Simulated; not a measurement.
# ZrSe3: a trial structure relaxed, part 2 of 2

Where does this trial cell of ZrSe3 go when cell and atoms are let free?

DFT PBE, scalar-relativistic, plane waves, PAW. The steps go on from the part before.

### Step 4. Spin check on a coarse mesh

The input, input.yaml:

```yaml
crystal:
  lattice:
    - [0.0, 3.4234640789, 3.4234640789]
    - [3.4234640789, 0.0, 3.4234640789]
    - [3.4234640789, 3.4234640789, 0.0]
  atoms:
    - { symbol: Zr, position: [0.5, 0.5, 0.5], spin: 1.0 }
    - { symbol: Se, position: [0.75, 0.75, 0.75] }
    - { symbol: Se, position: [0.25, 0.25, 0.25] }
    - { symbol: Se, position: [0.0, 0.0, 0.0] }
basis:
  ecutwfc: 420
kpoints:
  mp_grid: { grid: [4, 4, 4] }
hamiltonian:
  xc: pbe
scf:
  occupations: { method: gaussian, width: 0.1 }
  lower_state_search: "off"
output:
  forces: true
  stress: true
  eigenvalues: true
  populations: true
magnetization:
  spin_polarized: true
```

The run is started by

```
> dft run input.yaml --threads 1 --pin off --max-ram 2560MiB --backend cpu --events-out ev --progress --plain --runs-dir out
```

What it wrote, shortened:

```text
[...]
SCF converged after 17 iterations
Magnetization: -0.0000 μB (30.0000 up, 30.0000 down)
Absolute magnetization: 0.0000 μB (∫|ρ↑−ρ↓|, with the PAW one-centre terms)
Spin contamination: 0.0000 ħ² per cell (⟨S²⟩ above its minimum at these occupations)
Per-site moments (μB) at R_I (Å): [(-2.747552045632984e-6, 1.2229828302742438), (-2.2534268201983736e-6, 1.2229828302742438), (-2.25342682060447e-6, 1.2229828302742438), (2.302298902143701e-6, 1.2229828302742438)]
Free energy (F): -20592.235050 eV
[...]
E sigma→0 (E₀):  -20592.217999 eV
Entropy (-TS):   -0.034102 eV (-8.525 meV/atom)
Fermi energy:    12.746267 eV
[...]
--- Forces (eV/Å), atoms counted from 1 ---
  atom   1  Zr     0.00000000    -0.00000000     0.00000000
  atom   2  Se    -0.00000000     0.00000000    -0.00000000
  atom   3  Se    -0.00000000    -0.00000000     0.00000000
  atom   4  Se    -0.00000000     0.00000000    -0.00000000
[...]
--- Stress (GPa, compression-positive) ---
        0.365316      -0.000000       0.000000
        0.000000       0.365316       0.000000
        0.000000       0.000000       0.365316
  P = ⅓ Tr σ = 0.3653 GPa (3.653 kbar)
--- Band table (eV; the first three rows and the last of 16) ---
[...]
--- Löwdin populations: 4 sites ---
  site symbol       q [e]    m [muB]
     0     Zr     11.2939    -0.0000
     1     Se     16.2020    -0.0000
     2     Se     16.2020    -0.0000
     3     Se     16.0252     0.0000
  spilling = 0.004615 (of n_electrons = 60.000000)
```

Run time: 6.2 s. Hardware: 1 thread of AMD EPYC 7R43 (Zen 3), shared host; peak memory 0.43 GiB.

By site:

```csv
atom,Löwdin electrons
Zr1,11.29
Se2,16.20
Se3,16.20
Se4,16.03
```

The Löwdin counts miss 0.28 of the 60 electrons, which the atomic orbitals do not span, so they are no charges.

The same cell is solved with trial moments on Zr. The largest site moment that stays is 0.00 μB and the cell's total 0.00 μB. The workflow keeps spin only above 0.25 μB on a site, so the next run goes without spin.

### Step 5. Relaxation on the finer mesh

The end of the coarse run is made exact in the group found at a tolerance of 0.06 Å and reduced to its primitive cell.

The input, input.yaml:

```yaml
crystal:
  lattice:
    - [0.0, 3.4234640789, 3.4234640789]
    - [3.4234640789, 0.0, 3.4234640789]
    - [3.4234640789, 3.4234640789, 0.0]
  atoms:
    - { symbol: Zr, position: [0.5, 0.5, 0.5] }
    - { symbol: Se, position: [0.75, 0.75, 0.75] }
    - { symbol: Se, position: [0.25, 0.25, 0.25] }
    - { symbol: Se, position: [0.0, 0.0, 0.0] }
basis:
  ecutwfc: 420
kpoints:
  mp_grid: { grid: [12, 12, 12] }
hamiltonian:
  xc: pbe
scf:
  occupations: { method: gaussian, width: 0.1 }
output:
  forces: true
  stress: true
  eigenvalues: true
  write_density: true
  write_potential: true
  elf: true
  volumetric_format: npy
relax:
  adjacent_minimum: "off"
  f_tol: 0.01
  max_steps: 80
  cell: { stress_tol: 0.05 }
```

The run is started by

```
> dft run input.yaml --threads 1 --pin off --max-ram 2560MiB --backend cpu --events-out ev --progress --plain --runs-dir out
```

What it wrote:

```text
Warning: RAYON_NUM_THREADS=1 ignored (pool sized by the plan → 1); use --threads N
[... 9 set-up lines as earlier in the session ...]
Crystal: 4 atoms, lattice volume = 80.247 Å³
Basis set: ecut = 420 eV, 1471 PW (Γ), exchange–correlation on 72×72×72 points (8 copies of the dense FFT grid, shifted against one another)
Bands: 36, of which v1, the nominal top of the filled ones, is band 30 counted from 1 (29 counted from 0)
[... 1 set-up line as earlier in the session ...]
Space group: Fm-3m (ITA 225), of the structure as read, at distance tolerance 4.3e-5 Å
k-points: 72 of 1728
[... 8 set-up lines as earlier in the session ...]
SCF iter   1: F=—  HF=-20592.330415 eV  |F-HF|=—  |Δ(HF+E_count)|=         —  Δρ=5.88e-3  dr2=6.62e-2  ethr=1.77e-3  ⟨swp⟩=5.5  Hψ=9472  notcnv=0
preconditioner: auto → Kerker (q_TF=auto, 2.599 Å⁻¹)  [metal: Δε(μ)=0.014 eV  Ē_g=7.828 eV  σ=0.100 eV  W_gap=0.08  n_scr=26 (ndim 8)  ℏωp=19.4 eV  f_vac=0.000  D(μ)=3.54/eV (n_scr^D=26)]
SCF iter   2: F=—  HF=-20592.325854 eV  |F-HF|=—  |Δ(HF+E_count)|=   4.56e-3  Δρ=3.57e-3  dr2=2.63e-2  ethr=1.10e-4  ⟨swp⟩=1.0  Hψ=3168  notcnv=0
SCF iter   3: F=—  HF=-20592.323068 eV  |F-HF|=—  |Δ(HF+E_count)|=   2.79e-3  Δρ=5.76e-4  dr2=5.91e-4  ethr=4.39e-5  ⟨swp⟩=2.0  Hψ=2743  notcnv=0  defer=4
SCF iter   4: F=—  HF=-20592.322910 eV  |F-HF|=—  |Δ(HF+E_count)|=   1.58e-4  Δρ=3.08e-4  dr2=3.95e-5  ethr=9.85e-7  ⟨swp⟩=2.0  Hψ=4593  notcnv=0  defer=4
SCF iter   5: F=—  HF=-20592.322921 eV  |F-HF|=—  |Δ(HF+E_count)|=   1.09e-5  Δρ=3.76e-5  dr2=9.34e-7  ethr=6.58e-8  ⟨swp⟩=2.1  Hψ=3329  notcnv=0  defer=4
SCF iter   6: F=—  HF=-20592.322921 eV  |F-HF|=—  |Δ(HF+E_count)|=   2.98e-8  Δρ=1.26e-5  dr2=1.22e-7  ethr=1.67e-10  ⟨swp⟩=10.6  Hψ=18621  notcnv=0
SCF iter   7: F=-20592.322921 eV  HF=-20592.322921 eV  |F-HF|=9.66e-9  |Δ(HF+E_count)|=   7.89e-9  Δρ=2.56e-6  dr2=3.89e-9  ethr=1.67e-10  ⟨swp⟩=7.6  Hψ=15263  notcnv=0
SCF 1 converged in 7 iterations: F = -20592.322921 eV  dr2 = 3.89e-9
relax step   1: F+E_penalty+E_count = -20592.32292126 eV  Δ(F+E_penalty+E_count) = +0.000e0 eV  max|allowed force component| = 2.602e-18 eV/Å  Δτ_max = 0.0000 Å  P = +0.335 GPa  Ω = 80.247 Å³  (7 SCF iters, dr2 threshold 1.00e-7 eV, accepted)
Crystal: 4 atoms, lattice volume = 80.879 Å³
Basis set: ecut = 420 eV, 1591 PW (Γ), exchange–correlation on 72×72×72 points (8 copies of the dense FFT grid, shifted against one another)
[... 2 set-up lines as earlier in the session ...]
iter 1 solved again at ethr=4.93e-6 eV; its pass at ethr=3.10e-3 eV (dr2=2.96e-3 eV) is discarded
SCF iter   1: F=—  HF=-20592.323259 eV  |F-HF|=—  |Δ(HF+E_count)|=         —  Δρ=1.08e-3  dr2=2.94e-3  ethr=4.93e-6  ⟨swp⟩=1.2  Hψ=9026  notcnv=0
preconditioner: auto → Kerker (q_TF=auto, 2.596 Å⁻¹)  [metal: Δε(μ)=0.021 eV  Ē_g=7.850 eV  σ=0.100 eV  W_gap=0.12  n_scr=26 (ndim 8)  ℏωp=19.4 eV  f_vac=0.000  D(μ)=3.55/eV (n_scr^D=26)]
SCF iter   2: F=—  HF=-20592.322954 eV  |F-HF|=—  |Δ(HF+E_count)|=   3.05e-4  Δρ=6.62e-4  dr2=1.16e-3  ethr=4.89e-6  ⟨swp⟩=1.0  Hψ=2592  notcnv=0
SCF iter   3: F=—  HF=-20592.322757 eV  |F-HF|=—  |Δ(HF+E_count)|=   1.98e-4  Δρ=8.25e-5  dr2=6.13e-6  ethr=1.93e-6  ⟨swp⟩=1.5  Hψ=2656  notcnv=0
SCF iter   4: F=—  HF=-20592.322760 eV  |F-HF|=—  |Δ(HF+E_count)|=   3.49e-6  Δρ=2.80e-5  dr2=6.08e-7  ethr=1.02e-8  ⟨swp⟩=2.0  Hψ=4330  notcnv=0
iter 5 did not close the SCF: its close was put off for the readings that it lacked (scf_convergence_deferred on its scf_iter line)
SCF iter   5: F=-20592.322759 eV  HF=-20592.322759 eV  |F-HF|=1.68e-8  |Δ(HF+E_count)|=   6.72e-7  Δρ=1.19e-5  dr2=9.71e-8  ethr=1.01e-9  ⟨swp⟩=2.0  Hψ=4325  notcnv=0
SCF iter   6: F=-20592.322759 eV  HF=-20592.322759 eV  |F-HF|=2.93e-9  |Δ(HF+E_count)|=   1.50e-9  Δρ=2.86e-6  dr2=5.13e-9  ethr=1.62e-10  ⟨swp⟩=5.5  Hψ=16460  notcnv=0
SCF 2 converged in 6 iterations: F = -20592.322759 eV  dr2 = 5.13e-9
relax step   2: F+E_penalty+E_count = -20592.32275941 eV  Δ(F+E_penalty+E_count) = +1.618e-4 eV  max|allowed force component| = 4.265e-18 eV/Å  Δτ_max = 0.0000 Å  P = -0.383 GPa  Ω = 80.879 Å³  energy of the carried Pulay correction = -5.753e-5 eV  (6 SCF iters, dr2 threshold 2.80e-7 eV, rejected (line search))
Crystal: 4 atoms, lattice volume = 80.540 Å³
iter 1 solved again at ethr=1.38e-6 eV; its pass at ethr=3.10e-3 eV (dr2=8.28e-4 eV) is discarded
SCF iter   1: F=—  HF=-20592.323336 eV  |F-HF|=—  |Δ(HF+E_count)|=         —  Δρ=5.76e-4  dr2=8.31e-4  ethr=1.38e-6  ⟨swp⟩=1.1  Hψ=8671  notcnv=0
preconditioner: auto → Kerker (q_TF=auto, 2.598 Å⁻¹)  [metal: Δε(μ)=0.020 eV  Ē_g=7.853 eV  σ=0.100 eV  W_gap=0.11  n_scr=26 (ndim 8)  ℏωp=19.4 eV  f_vac=0.000  D(μ)=3.54/eV (n_scr^D=26)]
SCF iter   2: F=—  HF=-20592.323252 eV  |F-HF|=—  |Δ(HF+E_count)|=   8.43e-5  Δρ=3.53e-4  dr2=3.27e-4  ethr=1.38e-6  ⟨swp⟩=1.0  Hψ=2592  notcnv=0
SCF iter   3: F=—  HF=-20592.323196 eV  |F-HF|=—  |Δ(HF+E_count)|=   5.61e-5  Δρ=4.37e-5  dr2=1.89e-6  ethr=5.45e-7  ⟨swp⟩=1.5  Hψ=2652  notcnv=0
SCF iter   4: F=—  HF=-20592.323198 eV  |F-HF|=—  |Δ(HF+E_count)|=   2.55e-6  Δρ=1.31e-5  dr2=1.16e-7  ethr=3.14e-9  ⟨swp⟩=2.0  Hψ=4330  notcnv=0
SCF iter   5: F=—  HF=-20592.323198 eV  |F-HF|=—  |Δ(HF+E_count)|=   1.82e-7  Δρ=6.27e-6  dr2=2.74e-8  ethr=1.93e-10  ⟨swp⟩=2.0  Hψ=4368  notcnv=0
SCF iter   6: F=—  HF=-20592.323198 eV  |F-HF|=—  |Δ(HF+E_count)|=  1.71e-10  Δρ=1.53e-6  dr2=1.61e-9  ethr=4.56e-11  ⟨swp⟩=2.3  Hψ=4743  notcnv=0
SCF iter   7: F=—  HF=-20592.323198 eV  |F-HF|=—  |Δ(HF+E_count)|=  5.46e-11  Δρ=2.75e-7  dr2=5.17e-11  ethr=2.68e-12  ⟨swp⟩=2.0  Hψ=4715  notcnv=0
SCF iter   8: F=-20592.323198 eV  HF=-20592.323198 eV  |F-HF|=0.00e0  |Δ(HF+E_count)|=  1.71e-10  Δρ=1.56e-7  dr2=2.50e-11  ethr=1.00e-12  ⟨swp⟩=6.2  Hψ=11896  notcnv=0
SCF 3 converged in 8 iterations: F = -20592.323198 eV  dr2 = 2.50e-11
relax step   3: F+E_penalty+E_count = -20592.32319818 eV  Δ(F+E_penalty+E_count) = -2.769e-4 eV  max|allowed force component| = 1.388e-17 eV/Å  Δτ_max = 0.0000 Å  P = -0.002 GPa  Ω = 80.540 Å³  energy of the carried Pulay correction = -2.679e-5 eV  (8 SCF iters, accepted)
[... 1 set-up line as earlier in the session ...]
iter 1 solved again at ethr=5.83e-9 eV; its pass at ethr=3.10e-3 eV (dr2=3.50e-6 eV) is discarded
SCF iter   1: F=—  HF=-20592.323031 eV  |F-HF|=—  |Δ(HF+E_count)|=         —  Δρ=2.18e-4  dr2=7.88e-7  ethr=5.83e-9  ⟨swp⟩=3.2  Hψ=16572  notcnv=0
preconditioner: auto → Kerker (q_TF=auto, 2.598 Å⁻¹)  [metal: Δε(μ)=0.021 eV  Ē_g=7.861 eV  σ=0.100 eV  W_gap=0.11  n_scr=26 (ndim 8)  ℏωp=19.4 eV  f_vac=0.000  D(μ)=3.54/eV (n_scr^D=26)]
SCF iter   2: F=—  HF=-20592.323179 eV  |F-HF|=—  |Δ(HF+E_count)|=   1.48e-4  Δρ=1.11e-4  dr2=2.03e-7  ethr=1.31e-9  ⟨swp⟩=1.0  Hψ=2592  notcnv=0
SCF iter   3: F=—  HF=-20592.323230 eV  |F-HF|=—  |Δ(HF+E_count)|=   5.08e-5  Δρ=3.96e-7  dr2=6.22e-11  ethr=3.38e-10  ⟨swp⟩=1.6  Hψ=2655  notcnv=0
iter 4 did not close the SCF: its close was put off for the readings that it lacked (scf_convergence_deferred on its scf_iter line)
SCF iter   4: F=-20592.323230 eV  HF=-20592.323230 eV  |F-HF|=7.28e-12  |Δ(HF+E_count)|=  4.15e-10  Δρ=1.94e-7  dr2=3.45e-11  ethr=1.00e-12  ⟨swp⟩=2.7  Hψ=4816  notcnv=0
iter 5 did not close the SCF: its close was put off for the readings that it lacked (scf_convergence_deferred on its scf_iter line)
SCF iter   5: F=-20592.323230 eV  HF=-20592.323230 eV  |F-HF|=7.28e-12  |Δ(HF+E_count)|=  1.46e-11  Δρ=7.52e-8  dr2=5.70e-12  ethr=1.00e-12  ⟨swp⟩=1.0  Hψ=2592  notcnv=0
iter 6 did not close the SCF: its close was put off for the readings that it lacked (scf_convergence_deferred on its scf_iter line)
SCF iter   6: F=-20592.323230 eV  HF=-20592.323230 eV  |F-HF|=0.00e0  |Δ(HF+E_count)|=    0.00e0  Δρ=1.52e-8  dr2=2.47e-13  ethr=1.00e-12  ⟨swp⟩=1.0  Hψ=2592  notcnv=0
iter 7 did not close the SCF: its close was put off for the readings that it lacked (scf_convergence_deferred on its scf_iter line)
SCF iter   7: F=-20592.323230 eV  HF=-20592.323230 eV  |F-HF|=0.00e0  |Δ(HF+E_count)|=    0.00e0  Δρ=3.78e-9  dr2=1.45e-14  ethr=1.00e-12  ⟨swp⟩=1.0  Hψ=2592  notcnv=0
SCF iter   8: F=-20592.323230 eV  HF=-20592.323230 eV  |F-HF|=3.64e-12  |Δ(HF+E_count)|=  3.64e-12  Δρ=1.29e-9  dr2=1.81e-15  ethr=1.00e-12  ⟨swp⟩=3.2  Hψ=8493  notcnv=0
SCF 4 converged in 8 iterations: F = -20592.323230 eV  dr2 = 1.81e-15
relax step   4: F+E_penalty+E_count = -20592.32323006 eV  Δ(F+E_penalty+E_count) = -3.189e-5 eV  max|allowed force component| = 8.963e-18 eV/Å  Δτ_max = 0.0000 Å  P = -0.003 GPa  Ω = 80.540 Å³  stress off target by 2.61e-3 GPa  SCF on the basis re-selected at this cell (its energy is not comparable with the rows above)  (8 SCF iters)
basis re-selected at this cell: Δ(F+E_penalty+E_count) = -3.189e-5 eV, ΔP = -0.000 GPa vs the last step (what re-selecting the basis moved, of the pressure what is left beyond the Pulay correction that the steps carried, after the strain that the cell walked since its last selection, with what the two solves' SCF thresholds leave and, on support functions, any second-order correction that the steps lacked; it is no measure of the basis error at this ecutwfc). This SCF's stress stands 2.61e-3 GPa from its target on what of the cell is left free (relax.cell.stress_tol is 5.00e-2 GPa) and its largest allowed force component is 8.96e-18 eV/Å (relax.f_tol is 1.00e-2 eV/Å): within both
SCF converged after 8 iterations
Free energy (F): -20592.323230 eV
Harris-Foulkes:  -20592.323230 eV  (|F-HF|=3.64e-12)
Internal energy: -20592.305527 eV  (E = F + TS)
E sigma→0 (E₀):  -20592.314379 eV
Entropy (-TS):   -0.017703 eV (-4.426 meV/atom)
Fermi energy:    12.653585 eV
--- Per-component energies (eV) ---
  E_band       = -1061.560282
  E_kinetic    = 685.529974
  E_local      = -6835.985970  (includes V_loc(G=0)·N_el)
  E_nonlocal   = -1705.035665
  E_hartree    = 3353.153660
  E_xc         = -474.463642
  E_vxc        = -485.896540  (∫ρ·V_xc dr)
  E_paw        = -8689.176196  (= ΣΔE_a)
  E_vpaw       = 573.522357  (= ΣTr[D̂ρ^β])
  E_aug_tail   = -0.001760  (compensation charges beyond the density's cutoff)
  E_ewald      = -6926.325927
  E_smearing   = -0.017703  (= −TS)
  E_closure    = 0.000000  (closes the sum)
  Σ components = -20592.323230   (vs F -20592.323230, Δ=0.00e0)
--- Forces (eV/Å), atoms counted from 1 ---
  atom   1  Zr     0.00000000    -0.00000000    -0.00000000
  atom   2  Se     0.00000000    -0.00000000    -0.00000000
  atom   3  Se    -0.00000000     0.00000000     0.00000000
  atom   4  Se    -0.00000000     0.00000000     0.00000000
  max |Σ_I F_I| component: 2.89e-18 eV/Å
--- Stress (GPa, compression-positive) ---
       -0.002614      -0.000000      -0.000000
       -0.000000      -0.002614      -0.000000
       -0.000000      -0.000000      -0.002614
  P = ⅓ Tr σ = -0.0026 GPa (-0.026 kbar)
--- Band table (eV; the first three rows and the last of 72) ---
  k-point 0: bands = ["-37.0142", "-35.5165", "-35.5165", "-35.5165", "-35.5157", "-35.5157", "-34.9275", "-34.9275", "-34.9270", "-34.9270", "-34.9270", "-34.9257", "-34.9257", "-34.9257", "-34.9238", "-34.9238", "-14.9718", "-14.9718", "-14.9718", "-2.6764", "0.9768", "1.9251", "8.0945", "8.0945", "8.0945", "9.1494", "9.1494", "9.1494", "12.7284", "12.7284", "12.7284", "12.7387", "12.7387", "16.5526", "16.5526", "16.5526"]
  k-point 1: bands = ["-37.0142", "-35.5165", "-35.5165", "-35.5165", "-35.5157", "-35.5157", "-34.9274", "-34.9274", "-34.9269", "-34.9269", "-34.9269", "-34.9257", "-34.9257", "-34.9257", "-34.9238", "-34.9238", "-14.9733", "-14.9719", "-14.9719", "-2.6236", "0.9229", "1.8520", "7.9708", "8.0540", "8.0540", "9.1712", "9.1712", "9.5953", "12.3627", "12.5739", "12.5739", "12.9920", "12.9920", "16.5605", "16.5605", "16.6240"]
  k-point 2: bands = ["-37.0142", "-35.5165", "-35.5165", "-35.5165", "-35.5157", "-35.5157", "-34.9272", "-34.9272", "-34.9269", "-34.9269", "-34.9267", "-34.9258", "-34.9258", "-34.9258", "-34.9240", "-34.9240", "-14.9775", "-14.9724", "-14.9724", "-2.4684", "0.7666", "1.6546", "7.9407", "7.9413", "7.9413", "9.2517", "9.2517", "10.5076", "11.6614", "12.4243", "12.4243", "13.3968", "13.3968", "16.5192", "16.5946", "16.5946"]
  k-point 71: bands = ["-37.0140", "-35.5165", "-35.5165", "-35.5165", "-35.5156", "-35.5156", "-34.9267", "-34.9267", "-34.9267", "-34.9263", "-34.9263", "-34.9261", "-34.9260", "-34.9259", "-34.9246", "-34.9246", "-14.9867", "-14.9867", "-14.9790", "-0.5749", "-0.2235", "-0.2235", "6.2488", "8.4085", "8.4085", "9.4681", "11.2469", "11.8481", "12.3999", "12.6345", "12.6345", "13.9751", "14.9712", "15.5540", "15.5540", "15.9236"]
--- Relaxed structure (3 steps of the walk, 2 accepted, 1 SCFs on fresh bases) ---
  F+E_penalty+E_count = -20592.32323006 eV   max|allowed force component| = 8.963e-18 eV/Å   (the final SCF, on the basis selected at the relaxed cell)
  cell:  # Å, volume = 80.5405 Å³
    - [5.095372032895589e-35, 3.427636329988981, 3.427636329988981]
    - [3.427636329988981, -2.547686016447795e-35, 3.427636329988981]
    - [3.427636329988981, 3.427636329988981, -1.2738430082238973e-34]
  atoms:
    - { symbol: Zr, position: [0.49999999999999994, 0.49999999999999994, 0.49999999999999994] }
    - { symbol: Se, position: [0.7499999999999999, 0.7499999999999999, 0.7499999999999999] }
    - { symbol: Se, position: [0.24999999999999997, 0.24999999999999997, 0.24999999999999997] }
    - { symbol: Se, position: [-4.377891114838232e-37, 6.426629701912856e-37, 1.63097904278287e-37] }
```

Run time: 47 s. Hardware: 1 thread of AMD EPYC 7R43 (Zen 3), shared host; peak memory 0.53 GiB.

Step by step:

```
step  energy from step 1 (eV/cell)  largest force component (eV/Å)  pressure (GPa)  volume (Å³)
   1                        0.0000                          0.0000            0.33        80.25
   2                        0.0002                          0.0000           -0.38        80.88
   3                       -0.0003                          0.0000            0.00        80.54
   4                       -0.0003                          0.0000            0.00        80.54
```

Step 1 is the start. Step 4 repeats the geometry before it on a plane-wave basis chosen anew for that cell, so its energy need not be comparable with the rows above. Step 2 was tried and not accepted.

Lengths and angles in the start's conventional setting:

|  | before | after | change |
| --- | --- | --- | --- |
| a (Å) | 6.847 | 6.855 | +0.1 % |
| b (Å) | 6.847 | 6.855 | +0.1 % |
| c (Å) | 6.847 | 6.855 | +0.1 % |
| volume (Å³/atom) | 20.06 | 20.14 | +0.4 % |
| shortest distance (Å) | 2.965 | 2.968 | +0.1 % |
| space group (0.01 Å) | Fm-3m | Fm-3m | same |

The run keeps the 48 symmetry operations of the start, so it could not have lowered the symmetry.

Axes a, b and c in the maps are those of this run's conventional cell (a, b, c = 6.855, 6.855, 6.855 Å).

Density in a lattice plane of the grid's cell (edges 6.86 and 6.86 Å, at 0.000 of the third edge), which holds Zr and Se.

Ten even steps from ' ' (0.11 e/Å³) to '@' (45.38 e/Å³):
```
--..                                          ..
                                                
                                                
                                                
                                                
                                                
                                                
                                                
                      ..--..                    
                      ==@@==                    
                      ..--..                    
                                                
                                                
                                                
                                                
                                                
                                                
                                                
--..                                          ..
@@==                                          ==
```
Columns run along the first of these edges and rows up along the second, over one cell in 24 and 20 even steps from the bottom left corner. Atoms in the plane (fractional): Zr at (0.00, 0.50), Zr at (0.50, 0.00), Se at (0.00, 0.00), Se at (0.50, 0.50).

ELF in the same plane.

Ten even steps from '0' (0.05) to '9' (0.80):
```
469974100598689500147996
999741100269996200124799
987410000012221000001478
653100001000000010000135
111000000011111000000011
000010000135653100001000
221000001478987410000012
996200114799999742100269
689500147996469974100598
049600158983138985100694
689500147996469974100598
996200124799999741100269
221000001478987410000012
000010000135653100001000
111000000011111000000011
653100001000000010000135
987410000012221000001478
999742100269996200114799
469974100598689500147996
138985100694049600158983
```
Columns run along the first of these edges and rows up along the second, over one cell in 24 and 20 even steps from the bottom left corner. Atoms in the plane (fractional): Zr at (0.00, 0.50), Zr at (0.50, 0.00), Se at (0.00, 0.00), Se at (0.50, 0.50).

Both are smooth fields of the valence electrons: close to the nuclei they are not physical.

Outside the cores ELF peaks at 0.84 on the Se–Zr line, 1.0 Å from Se; 0.79 in the shell around Se, 0.8 Å from Se.

### Step 6. Results

This closing draws on all 2 parts. Changes of volume or cell count from the first structure of part 1.

```
                              quantity                                                                      value
symmetry at the end (tolerance 0.05 Å)                                                space group Fm-3m (No. 225)
                     conventional cell  a = 6.855 Å, b = 6.855 Å, c = 6.855 Å, α = 90.00°, β = 90.00°, γ = 90.00°
                                volume                                                              20.14 Å³/atom
              energy over the elements                                                              -0.31 eV/atom
                       gap on the mesh                                                               none (metal)
```

In words: The space group Fm-3m (No. 225) is kept, and the volume per atom shrinks by 27.4 % from the first guess. It lies below the elements, which doesn't yet make it stable: competing phases were not computed in this session. No finished test with a distortion of lower symmetry is shown, so the end may be a saddle point. Other magnetic orders were not searched.
